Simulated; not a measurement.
# BF₂H₂In with the probe HF: a probe moved round a molecule

Aim: map the energy of BF₂H₂In (SMILES F[BH][InH][F]) with the probe HF over two coordinates, and find its wells, ridges and stiffness.

Method: RKS PBE-D4/def2-SVPD; program: unnamed code.

## Step 1: The starting structure

SMILES `F[BH][InH][F]`, 6 atoms, charge 0, spin multiplicity 1.

Atoms are counted from 1 here; the program's logs count them from 0.

Bond lengths: F1–B2 1.333 Å, B2–In3 2.295 Å, B2–H5 1.219 Å, In3–F4 2.030 Å, In3–H6 1.728 Å. Angles: F1–B2–In3 118.7°, F1–B2–H5 116.9°, In3–B2–H5 124.4°, B2–In3–F4 105.0°, B2–In3–H6 147.1°, F4–In3–H6 107.9°.

Geometry (Å):

```xyz
6
BF2H2In
F    -1.6431    1.3271   -0.6961
B    -0.3548    0.9848   -0.7046
In    0.3721   -0.6049    0.7822
F     0.3808   -2.3428   -0.2669
H     0.3524    1.5194   -1.5407
H     0.9345   -0.9477    2.3798
```

This geometry comes from a loose relaxation at PBE in a small basis, which is not shown.

## Step 2: The minimum at this level

Contents of input.yaml:

```yaml
crystal:
  periodic: [false, false, false]
  atoms:
    - { symbol: F, position_ang: [-1.643062, 1.327077, -0.696098] }
    - { symbol: B, position_ang: [-0.354828, 0.984808, -0.704568] }
    - { symbol: In, position_ang: [0.372126, -0.604904, 0.782179] }
    - { symbol: F, position_ang: [0.380803, -2.342788, -0.266899] }
    - { symbol: H, position_ang: [0.352427, 1.519437, -1.540686] }
    - { symbol: H, position_ang: [0.934533, -0.947729, 2.379771] }
basis:
  gaussian: { orbitals: def2-SVPD }
hamiltonian:
  xc: pbe
  dispersion: d4
output:
  forces: true
relax:
  f_tol: 0.003
  max_steps: 120
```

Command:

```console
> dft run input.yaml --threads 1 --pin off --max-ram 2560MiB --backend cpu --events-out ev --progress --plain --runs-dir out
```

Standard output (excerpt; [...] marks lines left out):

```text
Warning: RAYON_NUM_THREADS=1 ignored (pool sized by the plan → 1); use --threads N
[...]
Functional definition: PBE
[...]
1010 factors; their error is unknown
[...]
mean field -11306.95982087 eV, -415.5231092842 hartree, gradient 2.9e-5 eV, S^2 0.000000; 0 other end points of the search recorded, 0 dependent functions left out
[...]
reference -11306.95987132 eV, -415.5231111385 hartree; 23, 23 occupied and 91, 91 virtual orbitals, 1010 factors
relax step   1: F+E_penalty+E_count = -11307.04662405 eV  Δ(F+E_penalty+E_count) = +0.000e0 eV  max|allowed force component| = 1.758e-2 eV/Å  Δτ_max = 0.0000 Å  (28 SCF iters, accepted)
[...]
relax step   4: F+E_penalty+E_count = -11307.04664149 eV  Δ(F+E_penalty+E_count) = -1.291e-6 eV  max|allowed force component| = 1.098e-2 eV/Å  Δτ_max = 0.0004 Å  (20 SCF iters, accepted)
[...]
relax step   5: F+E_penalty+E_count = -11307.04664519 eV  Δ(F+E_penalty+E_count) = -3.699e-6 eV  max|allowed force component| = 2.276e-3 eV/Å  Δτ_max = 0.0008 Å  (21 SCF iters, accepted)
1010 factors; their error is unknown
mean field -11306.95983732 eV, -415.5231098887 hartree, gradient 5.2e-5 eV, S^2 0.000000; 1 other end points of the search recorded, 0 dependent functions left out
[...]
reference -11306.95988776 eV, -415.5231117427 hartree; 23, 23 occupied and 91, 91 virtual orbitals, 1010 factors
Total energy: -11307.04669564 eV, -415.5263018733 hartree
Atom 0 at    -1.642969     1.327287    -0.696192 Å, force     0.001207    -0.000640     0.000198 eV/Å
Atom 1 at    -0.354800     0.983580    -0.705537 Å, force    -0.002276     0.000620    -0.000111 eV/Å
Atom 2 at     0.371499    -0.604883     0.782882 Å, force    -0.000333     0.000429     0.000143 eV/Å
Atom 3 at     0.380554    -2.341981    -0.267606 Å, force     0.000007     0.000002    -0.000298 eV/Å
Atom 4 at     0.352461     1.519474    -1.540064 Å, force     0.001022    -0.000238    -0.000162 eV/Å
Atom 5 at     0.935254    -0.947575     2.380216 Å, force     0.000372    -0.000172     0.000230 eV/Å
Dipole moment:     0.057772     0.705251     0.247343 e Å
```

Run time: 18 s. Hardware: 1 thread of Arm Neoverse V2, shared host; peak memory 0.14 GiB.

Step by step:

```
step  energy from step 1 (eV)  largest force component (eV/Å)
   1                   0.0000                          0.0176
   2                   0.0003                          0.0475
   3                   0.0000                          0.0136
   4                   0.0000                          0.0110
   5                   0.0000                          0.0023
```

Bonds that changed most:

```
  bond  before (Å)  after (Å)  change (Å)
 B2–H5       1.219      1.218      -0.001
 F1–B2       1.333      1.333      +0.000
In3–H6       1.728      1.728      +0.000
In3–F4       2.030      2.030      +0.000
B2–In3       2.295      2.295      +0.000
```

## Step 3: Reference: HF by itself

Contents of input.yaml:

```yaml
crystal:
  periodic: [false, false, false]
  atoms:
    - { symbol: F, position_ang: [0.0, 0.0, 0.038757] }
    - { symbol: H, position_ang: [0.0, 0.0, 0.971243] }
basis:
  gaussian: { orbitals: def2-SVPD }
hamiltonian:
  xc: pbe
  dispersion: d4
output:
  forces: true
relax:
  f_tol: 0.003
  max_steps: 120
```

Command:

```console
> dft run input.yaml --threads 1 --pin off --max-ram 2560MiB --backend cpu --events-out ev --progress --plain --runs-dir out
```

Standard output (excerpt; [...] marks lines left out):

```text
Warning: RAYON_NUM_THREADS=1 ignored (pool sized by the plan → 1); use --threads N
[...]
[... 1 set-up line as earlier in the session ...]
[...]
249 factors; their error is unknown
[...]
mean field -2728.74836113 eV, -100.2796526594 hartree, gradient 5.5e-5 eV, S^2 0.000000; 0 other end points of the search recorded, 0 dependent functions left out
[...]
reference -2728.74838799 eV, -100.2796536466 hartree; 5, 5 occupied and 26, 26 virtual orbitals, 249 factors
relax step   1: F+E_penalty+E_count = -2728.75026010 eV  Δ(F+E_penalty+E_count) = +0.000e0 eV  max|allowed force component| = 6.957e-4 eV/Å  Δτ_max = 0.0000 Å  (20 SCF iters, accepted)
Total energy: -2728.75028696 eV, -100.2797234325 hartree
Atom 0 at     0.000000     0.000000     0.038757 Å, force    -0.000000     0.000000     0.000696 eV/Å
Atom 1 at     0.000000     0.000000     0.971243 Å, force     0.000000    -0.000000    -0.000696 eV/Å
Dipole moment:     0.000000    -0.000000     0.373225 e Å
```

Run time: 0.17 s. Hardware: 1 thread of Arm Neoverse V2, shared host; peak memory 0.067 GiB.

## Step 4: Plan of the scan

The probe is moved over a plane parallel to the molecule's main plane, 4.01 Å above it (x and y are the axes of that plane, centred on the molecule).

The axes are (1) x of the probe's F atom: 9 values from −3.08 Å; (2) y of the probe's F atom: 11 values from −3.85 Å.

Nothing else is relaxed (molecule and probe rigid, the probe upright with F nearest the plane). Energies count from molecule and probe far apart, each relaxed in its own basis (no counterpoise correction). Points are written as (first, second).

The probe HF moves over a plane: parallel to the molecule's main plane, 4.01 Å above it. The molecule is turned into the frame of its main axes, as the inputs below show.

Of the runs on the grid, 3 are shown in the steps below; the others differ only in the two coordinates.

## Step 5: Point (0.00 Å, 1.54 Å)

Contents of input.yaml:

```yaml
crystal:
  periodic: [false, false, false]
  atoms:
    - { symbol: F, position_ang: [1.986716, -0.353381, -0.367901] }
    - { symbol: B, position_ang: [1.115431, 0.092618, 0.537388] }
    - { symbol: In, position_ang: [-0.904549, 0.906242, -0.186361] }
    - { symbol: F, position_ang: [-2.197598, -0.645479, 0.016873] }
    - { symbol: H, position_ang: [1.442582, 0.004072, 1.707418] }
    - { symbol: H, position_ang: [-1.791472, 2.260522, -0.791361] }
    - { symbol: F, position_ang: [0.0, 1.54, 4.01] }
    - { symbol: H, position_ang: [0.0, 1.54, 4.942486] }
basis:
  gaussian: { orbitals: def2-SVPD }
hamiltonian:
  xc: pbe
  dispersion: d4
output:
  forces: true
```

Command:

```console
> dft run input.yaml --threads 1 --pin off --max-ram 2560MiB --backend cpu --events-out ev --progress --plain --runs-dir out
```

Standard output (excerpt; [...] marks lines left out):

```text
Warning: RAYON_NUM_THREADS=1 ignored (pool sized by the plan → 1); use --threads N
[...]
[... 1 set-up line as earlier in the session ...]
[...]
1259 factors; their error is unknown
[...]
mean field -14035.77711770 eV, -515.8052952841 hartree, gradient 5.6e-5 eV, S^2 0.000000; 0 other end points of the search recorded, 0 dependent functions left out
[...]
reference -14035.77717779 eV, -515.8052974924 hartree; 28, 28 occupied and 117, 117 virtual orbitals, 1259 factors
Total energy: -14035.87673695 eV, -515.8089562238 hartree
Atom 0 at     1.986716    -0.353381    -0.367901 Å, force     0.029476    -0.016816    -0.041794 eV/Å
Atom 1 at     1.115431     0.092618     0.537388 Å, force    -0.007632     0.010517     0.055790 eV/Å
Atom 2 at    -0.904549     0.906242    -0.186361 Å, force     0.041606     0.017728     0.073810 eV/Å
Atom 3 at    -2.197598    -0.645479     0.016873 Å, force    -0.024735    -0.021534    -0.008387 eV/Å
Atom 4 at     1.442582     0.004072     1.707418 Å, force    -0.028388     0.012963    -0.015017 eV/Å
Atom 5 at    -1.791472     2.260522    -0.791361 Å, force    -0.009801     0.004935    -0.008378 eV/Å
Atom 6 at     0.000000     1.540000     4.010000 Å, force     0.010036     0.000976    -0.078168 eV/Å
Atom 7 at     0.000000     1.540000     4.942486 Å, force    -0.010562    -0.008770     0.022145 eV/Å
Dipole moment:     0.541418     0.528335     0.490992 e Å
```

It took 5 s on 1 thread of Arm Neoverse V2, shared host; peak memory 0.17 GiB.

On the map this point reads −643 cm⁻¹.

## Step 6: Grid point (0.77 Å, −0.77 Å)

input.yaml, as its differences from that of step 5:

```diff
@@ -9,4 +9,4 @@
     - { symbol: H, position_ang: [-1.791472, 2.260522, -0.791361] }
-    - { symbol: F, position_ang: [0.0, 1.54, 4.01] }
-    - { symbol: H, position_ang: [0.0, 1.54, 4.942486] }
+    - { symbol: F, position_ang: [0.77, -0.77, 4.01] }
+    - { symbol: H, position_ang: [0.77, -0.77, 4.942486] }
 basis:
```

Command:

```console
> dft run input.yaml --threads 1 --pin off --max-ram 2560MiB --backend cpu --events-out ev --progress --plain --runs-dir out
```

Standard output (excerpt; [...] marks lines left out):

```text
Warning: RAYON_NUM_THREADS=1 ignored (pool sized by the plan → 1); use --threads N
[...]
[... 1 set-up line as earlier in the session ...]
[...]
1259 factors; their error is unknown
[...]
mean field -14035.74912814 eV, -515.8042666866 hartree, gradient 5.6e-5 eV, S^2 0.000000; 0 other end points of the search recorded, 0 dependent functions left out
[...]
reference -14035.74918743 eV, -515.8042688657 hartree; 28, 28 occupied and 117, 117 virtual orbitals, 1259 factors
Total energy: -14035.84893002 eV, -515.8079343381 hartree
Atom 0 at     1.986716    -0.353381    -0.367901 Å, force     0.020141    -0.014224    -0.068128 eV/Å
Atom 1 at     1.115431     0.092618     0.537388 Å, force     0.041766    -0.003338     0.131163 eV/Å
Atom 2 at    -0.904549     0.906242    -0.186361 Å, force     0.046117    -0.022260     0.027381 eV/Å
Atom 3 at    -2.197598    -0.645479     0.016873 Å, force    -0.031654    -0.007111    -0.012710 eV/Å
Atom 4 at     1.442582     0.004072     1.707418 Å, force    -0.052543     0.018064    -0.085417 eV/Å
Atom 5 at    -1.791472     2.260522    -0.791361 Å, force    -0.022218     0.016511    -0.005384 eV/Å
Atom 6 at     0.770000    -0.770000     4.010000 Å, force     0.016299     0.042562     0.001210 eV/Å
Atom 7 at     0.770000    -0.770000     4.942486 Å, force    -0.017908    -0.030203     0.011885 eV/Å
Dipole moment:     0.555128     0.494891     0.499661 e Å
```

It took 4.6 s on 1 thread of Arm Neoverse V2, shared host; peak memory 0.17 GiB.

On the map this point reads −419 cm⁻¹.

## Step 7: Point (3.08 Å, 0.77 Å)

input.yaml, as its differences from that of step 6:

```diff
@@ -9,4 +9,4 @@
     - { symbol: H, position_ang: [-1.791472, 2.260522, -0.791361] }
-    - { symbol: F, position_ang: [0.77, -0.77, 4.01] }
-    - { symbol: H, position_ang: [0.77, -0.77, 4.942486] }
+    - { symbol: F, position_ang: [3.08, 0.77, 4.01] }
+    - { symbol: H, position_ang: [3.08, 0.77, 4.942486] }
 basis:
```

Command:

```console
> dft run input.yaml --threads 1 --pin off --max-ram 2560MiB --backend cpu --events-out ev --progress --plain --runs-dir out
```

Standard output (excerpt; [...] marks lines left out):

```text
Warning: RAYON_NUM_THREADS=1 ignored (pool sized by the plan → 1); use --threads N
[...]
[... 1 set-up line as earlier in the session ...]
[...]
1259 factors; their error is unknown
[...]
mean field -14035.74869874 eV, -515.8042509065 hartree, gradient 5.1e-5 eV, S^2 0.000000; 0 other end points of the search recorded, 0 dependent functions left out
[...]
reference -14035.74876051 eV, -515.8042531765 hartree; 28, 28 occupied and 117, 117 virtual orbitals, 1259 factors
Total energy: -14035.84341310 eV, -515.8077315951 hartree
Atom 0 at     1.986716    -0.353381    -0.367901 Å, force    -0.001447    -0.001705    -0.029477 eV/Å
Atom 1 at     1.115431     0.092618     0.537388 Å, force     0.037302    -0.011781     0.088616 eV/Å
Atom 2 at    -0.904549     0.906242    -0.186361 Å, force     0.045715     0.005405    -0.000569 eV/Å
Atom 3 at    -2.197598    -0.645479     0.016873 Å, force    -0.026480    -0.015491     0.002787 eV/Å
Atom 4 at     1.442582     0.004072     1.707418 Å, force    -0.018482     0.017613    -0.038545 eV/Å
Atom 5 at    -1.791472     2.260522    -0.791361 Å, force    -0.017944     0.010039    -0.003653 eV/Å
Atom 6 at     3.080000     0.770000     4.010000 Å, force    -0.026372     0.001975    -0.038278 eV/Å
Atom 7 at     3.080000     0.770000     4.942486 Å, force     0.007709    -0.006056     0.019118 eV/Å
Dipole moment:     0.570290     0.515689     0.477313 e Å
```

Wall time 4.8 s (1 thread of Arm Neoverse V2, shared host); peak memory 0.17 GiB.

Energy on the map's scale: −374 cm⁻¹.

## Step 8: Energy over the grid

99 points were computed. Energies in cm⁻¹, from molecule and probe far apart, each relaxed in its own basis (no counterpoise correction):

| y of the probe's F atom (Å) ↓, x of the probe's F atom (Å) → | −3.08 | −2.31 | −1.54 | −0.77 | 0.00 | 0.77 | 1.54 | 2.31 | 3.08 |
| --- | --- | --- | --- | --- | --- | --- | --- | --- | --- |
| 3.85 | −135 | −202 | −260 | −297 | −304 | −287 | −252 | −207 | −162 |
| 3.08 | −176 | −273 | −359 | −412 | −424 | −399 | −347 | −281 | −212 |
| 2.31 | −200 | −330 | −450 | −529 | −553 | −524 | −458 | −369 | −273 |
| 1.54 | −183 | −337 | −489 | −602 | −643 | −604 | −528 | −441 | −335 |
| 0.77 | −118 | −275 | −443 | −583 | −634 | −585 | −514 | −464 | −374 |
| 0.00 | −19 | −157 | −319 | −470 | −536 | −502 | −462 | −460 | −381 |
| −0.77 | 81 | −25 | −165 | −312 | −407 | −419 | −416 | −413 | −338 |
| −1.54 | 155 | 81 | −28 | −156 | −268 | −326 | −339 | −316 | −248 |
| −2.31 | 189 | 140 | 62 | −36 | −132 | −199 | −219 | −198 | −148 |
| −3.08 | 188 | 158 | 104 | 34 | −34 | −85 | −105 | −99 | −75 |
| −3.85 | 168 | 149 | 113 | 66 | 19 | −17 | −36 | −39 | −31 |

The charge on the probe (e) at each point:

```
y of the probe's F atom (Å) ↓, x of the probe's F atom (Å) →   −3.08   −2.31   −1.54   −0.77    0.00    0.77    1.54    2.31    3.08
                                                        3.85  −0.001  −0.002  −0.002  −0.002  −0.001  −0.001  −0.001  −0.001  −0.001
                                                        3.08  −0.002  −0.002  −0.002  −0.002  −0.001   0.000   0.000   0.000   0.000
                                                        2.31  −0.002  −0.003  −0.003  −0.002   0.000   0.003   0.004   0.002   0.001
                                                        1.54  −0.002  −0.003  −0.003  −0.001   0.005   0.013   0.016   0.012   0.005
                                                        0.77  −0.002  −0.003  −0.003   0.001   0.013   0.033   0.042   0.031   0.014
                                                        0.00  −0.002  −0.002  −0.002   0.002   0.016   0.042   0.062   0.047   0.022
                                                       −0.77  −0.001  −0.002  −0.001   0.001   0.010   0.026   0.041   0.036   0.018
                                                       −1.54  −0.001  −0.001  −0.001   0.000   0.004   0.010   0.016   0.015   0.008
                                                       −2.31   0.000   0.000  −0.001   0.000   0.001   0.002   0.003   0.003   0.002
                                                       −3.08   0.000   0.000   0.000   0.000   0.000   0.000   0.000   0.000   0.000
                                                       −3.85   0.000   0.000   0.000  −0.001  −0.001  −0.001   0.000   0.000   0.000
```

## Step 9: Results

```
               quantity                                                                                value
           lowest point                                                          (0.00 Å, 1.54 Å), −643 cm⁻¹
 highest computed point                                        (−3.08 Å, −2.31 Å), 832 cm⁻¹ above the lowest
charge on the probe (e)  −0.003 at (−2.31 Å, 0.77 Å) to 0.062 at (1.54 Å, 0.00 Å); 0.005 at the lowest point
time for the whole task                                                      11 min on 1 thread, shared host
```

The lowest computed point is at (0.00 Å, 1.54 Å), −643 cm⁻¹ from molecule and probe far apart, each relaxed in its own basis (no counterpoise correction). The grid is coarse, so the true minimum lies between grid points and may sit elsewhere than the lowest one. No other kind of well shows on this grid. The highest computed point, (−3.08 Å, −2.31 Å), lies 832 cm⁻¹ above the lowest. Near the minimum the well is nearly round, with a curvature of about 0.022 eV/Å². Without a counterpoise correction the wells come out somewhat too deep.
